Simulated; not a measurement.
**In2SbN: a single-point run**

Wanted: a converged single-point run for In2SbN, and a check of what comes out. The structure is shown as the input types it. The cell is built on a prototype (ordering on zincblende) and needn't be the phase found in nature.

Method: density functional or hybrid calculation with the settings of its input, plane waves.

1 further run of the same task is left out (it didn't finish).

## 1. The system as given

The structure is tetragonal, space group P-4m2 (No. 115). Conventional cell: a = 3.853 Å, b = 3.853 Å, c = 6.459 Å, α = 90.00°, β = 90.00°, γ = 90.00°. N (site symmetry -4m2) has 4 In at 2.22 Å as nearest neighbours. In (site symmetry 2mm) is surrounded by 2 N at 2.22 Å. Around Sb (site symmetry -4m2) lie 4 In at 2.87 Å.

Structure file:

```xyz
4
Lattice="3.8532 0.0000 0.0000 0.0000 3.8532 0.0000 0.0000 0.0000 6.4593" Properties=species:S:1:pos:R:3 pbc="T T T"
N     0.0000    0.0000    0.0000
In    0.0000    1.9266    5.3507
Sb    1.9266    1.9266    3.2296
In    1.9266    0.0000    1.1086
```

## 2. The calculation

The input, input.yaml:

```yaml
crystal:
  lattice:
    - [3.8532434247, 0.0, 0.0]
    - [0.0, 3.8532434247, 0.0]
    - [0.0, 0.0, 6.4592854883]
  atoms:
    - { symbol: "N", position: [0.0, 0.0, 0.0] }
    - { symbol: In, position: [0.0, 0.5, 0.828374665] }
    - { symbol: Sb, position: [0.5, 0.5, 0.5] }
    - { symbol: In, position: [0.5, 0.0, 0.171625335] }
kpoints:
  mp_grid: { grid: [4, 4, 4] }
hamiltonian:
  xc: pbesol
scf:
  occupations: { method: gaussian, width: 1.5 }
  n_extra_bands: 5
output:
  forces: true
  stress: true
  eigenvalues: true
```

On the command line:

```bash
> dft run input.yaml --threads 4 --pin off --max-ram 3686MiB --backend cpu --events-out ev --progress --plain --runs-dir out
```

**Question.** How will this run end, and is anything wrong with its input?

This run ends as converged. That alone doesn't make the input a sound one.

In the input, scf.occupations.width is 1.5. A smearing of this width stands for electrons at many thousands of kelvin; it empties bonding states and fills antibonding ones.

The test: set scf.occupations.width to 0.05.

Of two timed runs behind this (inputs of 4 atoms), the shorter took 2.7 s of wall time and the longer 2.9 s, on 4 threads of Arm Neoverse N1. The hosts were shared with other jobs. The program was a development build.
